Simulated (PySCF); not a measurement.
# C4H12GeO: a tour of settings, part 2 of 2

PySCF 2.14.0. Atoms count from 0. The steps go on from the part before.

### 5 Nuclear shieldings: LC-wPBE/pcSseg-1

What the job is given:

```
{"job": {"kind": "nmr", "xc": "LC-wPBE", "basis": "pcSseg-1", "pop": true}, "charge": 0, "multiplicity": 1}
C     -2.425568     0.774453     0.155496
C     -2.053951    -0.519698    -0.556714
C     -0.726299    -1.079433    -0.053611
O      0.312856    -0.193224    -0.411389
Ge     2.032163    -0.483534    -0.202796
C      2.836862     1.159354    -0.902008
H     -3.337180     1.193353    -0.263763
H     -2.581574     0.593685     1.216954
H     -1.623359     1.498529     0.041893
H     -1.963096    -0.334087    -1.628215
H     -2.830056    -1.272039    -0.401669
H     -0.761379    -1.198485     1.036912
H     -0.552534    -2.069912    -0.494013
H      2.392122    -1.747835    -0.959481
H      2.312357    -0.754767     1.262839
H      3.921203     1.100356    -0.893566
H      2.506249     1.328308    -1.923271
H      2.532424     2.011294    -0.300014
```

With the program's defaults for keys left out, this is: GIAO LC-wPBE/pcSseg-1 NMR shielding, non-relativistic, gas phase.

Output:

```text
coarse grid: 62984 points
cycle   1  E = -2311.1025552422  dE = -6.725e-02  |g| = 1.154e+00  |ddm| = 3.563e+00
cycle   2  E = -2311.0733564680  dE =  2.920e-02  |g| = 1.198e+00  |ddm| = 1.158e+00
cycle   3  E = -2311.2431001308  dE = -1.697e-01  |g| = 1.137e-01  |ddm| = 6.881e-01
cycle   4  E = -2311.2451162391  dE = -2.016e-03  |g| = 5.139e-02  |ddm| = 8.963e-02
cycle   5  E = -2311.2454666256  dE = -3.504e-04  |g| = 7.123e-03  |ddm| = 3.452e-02
cycle   6  E = -2311.2454771537  dE = -1.053e-05  |g| = 2.151e-03  |ddm| = 9.189e-03
cycle   7  E = -2311.2454783062  dE = -1.153e-06  |g| = 3.954e-04  |ddm| = 2.233e-03
final grid: 133544 points
cycle   8  E = -2311.2454803247  dE = -3.103e-07  |g| = 4.485e-04  |ddm| = 1.244e-03
cycle   9  E = -2311.2454803385  dE = -1.376e-08  |g| = 4.140e-04  |ddm| = 6.159e-04
cycle  10  E = -2311.2454803695  dE = -3.104e-08  |g| = 5.956e-05  |ddm| = 2.717e-04
cycle  11  E = -2311.2454803702  dE = -6.366e-10  |g| = 1.513e-05  |ddm| = 4.615e-05
converged SCF energy = -2311.2454803702

GIAO shielding tensors (ppm)
atom      isotropic    diamagn.    paramagn.     s11        s22        s33       span
  0 C      178.396     247.172     -68.776    163.917    180.698    190.571     26.654
  1 C      162.235     247.525     -85.290    150.328    159.608    176.769     26.441
  2 C      121.548     243.918    -122.370     94.713    109.833    160.099     65.385
  3 O      335.116     406.627     -71.511    316.081    320.374    368.893     52.811
  4 Ge    1340.880    2756.619   -1415.739   1196.550   1296.034   1530.055    333.504
  5 C      193.804     251.056     -57.252    182.437    196.710    202.266     19.828
  6 H       30.801      28.369       2.432     26.083     27.837     38.482     12.399
  7 H       31.119      30.333       0.786     27.135     28.548     37.673     10.538
  8 H       30.149      31.942      -1.794     24.456     31.000     34.990     10.534
  9 H       30.146      31.230      -1.084     26.109     28.954     35.374      9.265
 10 H       30.518      29.759       0.760     25.380     28.792     37.384     12.004
 11 H       28.357      32.338      -3.980     23.252     28.160     33.661     10.409
 12 H       27.982      31.260      -3.278     22.152     28.666     33.130     10.979
 13 H       26.837      29.740      -2.903     20.253     22.289     37.968     17.715
 14 H       26.836      30.148      -3.312     20.261     22.350     37.897     17.636
 15 H       31.690      27.058       4.632     26.494     27.698     40.878     14.383
 16 H       31.039      30.616       0.423     25.876     28.678     38.562     12.686
 17 H       31.005      31.465      -0.460     25.887     28.625     38.502     12.615
```

Wall time 43 s (1 thread of Intel Xeon Platinum 8488C, shared host); peak memory 0.98 GiB.

In short: δ C2 69.5, C1 28.8, C0 12.6, C5 -2.8, H13 4.94, H11 3.61 ppm (means over like atoms).

### 6 Excited states and response: PBE0/pcseg-1

Settings changed since step 5:

```diff
@@ -1,2 +1,2 @@
-{"job": {"kind": "nmr", "xc": "LC-wPBE", "basis": "pcSseg-1", "pop": true}, "charge": 0, "multiplicity": 1}
+{"job": {"kind": "uv", "xc": "PBE0", "basis": "pcseg-1", "nstates": 25, "ntriplets": 5, "tda": false}, "charge": 0, "multiplicity": 1}
 C     -2.425568     0.774453     0.155496
```

Level: TDDFT PBE0/pcseg-1, vertical, gas phase, core orbitals frozen in the response.

Output:

```text
coarse grid: 62984 points
cycle   1  E = -2310.9497032450  dE = -2.520e-01  |g| = 7.002e-01  |ddm| = 3.896e+00
cycle   2  E = -2310.7642459853  dE =  1.855e-01  |g| = 1.185e+00  |ddm| = 1.784e+00
cycle   3  E = -2311.0515589629  dE = -2.873e-01  |g| = 1.253e-01  |ddm| = 1.251e+00
cycle   4  E = -2311.0546136469  dE = -3.055e-03  |g| = 4.404e-02  |ddm| = 1.466e-01
cycle   5  E = -2311.0550961987  dE = -4.826e-04  |g| = 6.184e-03  |ddm| = 4.444e-02
cycle   6  E = -2311.0551060446  dE = -9.846e-06  |g| = 1.567e-03  |ddm| = 8.632e-03
final grid: 133544 points
cycle   7  E = -2311.0550623388  dE =  2.264e-08  |g| = 1.673e-03  |ddm| = 3.564e-03
cycle   8  E = -2311.0550621461  dE =  1.927e-07  |g| = 1.883e-03  |ddm| = 3.330e-03
cycle   9  E = -2311.0550630758  dE = -9.297e-07  |g| = 1.196e-04  |ddm| = 1.686e-03
cycle  10  E = -2311.0550630797  dE = -3.854e-09  |g| = 1.462e-05  |ddm| = 1.564e-04
cycle  11  E = -2311.0550630797  dE = -3.911e-11  |g| = 4.744e-06  |ddm| = 1.666e-05
converged SCF energy = -2311.0550630797

Static polarisability (au): isotropic 76.744, principal 68.294 75.492 86.445

Singlet excitations
state   eV       nm        f      main configurations
  1   6.8892    180.0   0.00051   H->L 0.94
  2   7.7691    159.6   0.06210   H-1->L 0.92
  3   7.8176    158.6   0.00236   H->L+1 0.92
  4   8.1885    151.4   0.07557   H->L+2 0.82, H->L+3 0.13
  5   8.4562    146.6   0.01241   H->L+3 0.80, H->L+2 0.14
  6   8.6127    144.0   0.05438   H-1->L+1 0.88
  7   8.6644    143.1   0.01739   H-2->L 0.88
  8   8.8779    139.7   0.02213   H-1->L+2 0.41, H->L+4 0.34, H->L+5 0.16
  9   8.9000    139.3   0.00195   H-3->L 0.79, H-4->L 0.09
 10   9.0325    137.3   0.03048   H->L+4 0.60, H-1->L+2 0.13, H->L+5 0.12
 11   9.1278    135.8   0.07588   H-1->L+3 0.74, H-1->L+2 0.14
 12   9.2704    133.7   0.01275   H->L+6 0.83, H->L+5 0.09
 13   9.3545    132.5   0.10248   H-2->L+1 0.46, H->L+5 0.25
 14   9.3854    132.1   0.01431   H->L+7 0.72, H-2->L+1 0.13
 15   9.4144    131.7   0.15350   H->L+5 0.28, H-2->L+1 0.25, H-1->L+2 0.16
 16   9.4724    130.9   0.04595   H-4->L 0.67, H-3->L 0.09
 17   9.5851    129.4   0.00899   H-1->L+4 0.81
 18   9.7417    127.3   0.01687   H-3->L+1 0.38, H-1->L+5 0.24, H-1->L+4 0.12
 19   9.7565    127.1   0.00141   H->L+8 0.71, H-3->L+1 0.09
 20   9.7872    126.7   0.01218   H-1->L+5 0.25, H-5->L 0.22, H-1->L+6 0.18
 21   9.8809    125.5   0.01081   H-1->L+5 0.28, H-5->L 0.26, H-1->L+6 0.14
 22   9.8996    125.2   0.00522   H-1->L+6 0.43, H-5->L 0.27, H-2->L+2 0.14
 23   9.9521    124.6   0.12716   H-2->L+2 0.75, H-1->L+6 0.12
 24  10.0441    123.4   0.02523   H-4->L+1 0.29, H-2->L+3 0.16, H-3->L+3 0.14
 25  10.0984    122.8   0.00126   H->L+9 0.29, H-1->L+7 0.23, H-6->L 0.21

Triplet excitations (Tamm-Dancoff, eV): 6.5146 7.2616 7.5630 7.7424 7.9913
```

It took 40 s on 1 thread of Intel Xeon Platinum 8488C, shared host; peak memory 0.8 GiB.

In short: HOMO -7.50 eV, LUMO 0.92 eV; lowest singlet 6.89 eV.

### 7 Run by run: NMR shifts

Shifts (ppm) of some atoms, chosen among heavy atoms and hydrogens apart, means over like atoms, with basis size and wall time:

```csv
run,C2,C1,C0,C5,H13,H11,O3,functions,time
PBE0/pcSseg-1,72.0,31.0,13.3,-2.5,5.09,3.74,19.7,186,28 s
LC-wPBE/pcSseg-1,69.5,28.8,12.6,-2.8,4.94,3.61,5.1,186,43 s
```

### 8 Side by side: electronic excitations

Excitations and ground-state properties, with basis size and wall time:

| run | lowest singlet (eV) | brightest (eV) | f | gap (eV) | α (Å³) | μ (D) | functions | time |
| --- | --- | --- | --- | --- | --- | --- | --- | --- |
| PBE0/def2-SVPD | 6.66 | 7.48 | 0.057 | 8.02 | 12.55 | 0.69 | 237 | 43 s |
| PBE0/pcseg-1 | 6.89 | 9.41 | 0.153 | 8.42 | 11.37 | 0.75 | 157 | 40 s |

### 9 Summary of results

What follows sums up all 2 parts.

| quantity | value |
| --- | --- |
| ¹³C shifts against TMS (PBE0/pcSseg-1) | 72.0, 31.0, 13.3, -2.5 ppm |
| ¹H shifts against TMS (PBE0/pcSseg-1, means over atoms taken as alike) | 5.09, 3.74, 1.52, 1.09, 0.54 ppm |
| ¹⁷O shifts against H2O (PBE0/pcSseg-1) | 19.7 ppm |
| ⁷³Ge shifts against GeMe4 (PBE0/pcSseg-1) | -11 ppm |
| lowest singlet (PBE0/def2-SVPD) | 6.66 eV (186 nm), f = 0.001 |
| brightest single state of those computed | state 4, 7.48 eV, f = 0.057 |
| lowest triplet | 6.36 eV |
| largest coupling of the table (BP86/STO-3G) | ¹J(C,H) C2–H11, 101.3 Hz |
| range of the shift of O3 | 5.1 to 19.7 ppm |
| range of the lowest singlet | 6.66 to 6.89 eV |
| property runs in this session | 5, of which 0 failed and 1 gave unsound results |

Single values in the summary come from the first run of each kind that ended normally (PBE0/pcSseg-1; PBE0/def2-SVPD; BP86/STO-3G), which need not be the best level. A minimal basis gives no usable values, so read them as a test of settings alone. At PBE0/pcSseg-1: The largest span, 328 ppm, is at Ge4, where the paramagnetic term is -1415 ppm. The first singlet state (HOMO→LUMO 0.83, HOMO→LUMO+1 0.11) lies at 6.66 eV and is weak; of the 6 states computed, the strongest absorption comes from state 4 at 7.48 eV. The lowest triplet lies 0.30 eV below the lowest singlet (triplets in Tamm-Dancoff, singlets in full TDDFT). In the run at BP86/STO-3G, the largest coupling of the table is C2–H11 (mean over like pairs), 101.3 Hz, of which the Fermi-contact term gives 100.4 Hz. Couplings across rotatable bonds belong to this one conformer; where others are populated, the observed values are averages, and the simulated multiplets take (2 J gauche + J anti)/3 across rotating chain bonds. Among the atoms with a shift in every run: In ppm, O3 moves most: its shift spreads over 14.7 ppm, from 5.1 (LC-wPBE/pcSseg-1) to 19.7 (PBE0/pcSseg-1). The lowest singlet runs from 6.66 eV (PBE0/def2-SVPD) to 6.89 eV (PBE0/pcseg-1), while the orbital gap spans 8.02 to 8.42 eV. The lowest state need not be the same one in every run. The runs solved for a few states only, so the brightest column depends on that window. Spin-orbit coupling is left out, which matters for shieldings and couplings at and beside the heavy atoms. Couplings from bases without tight functions are rough.
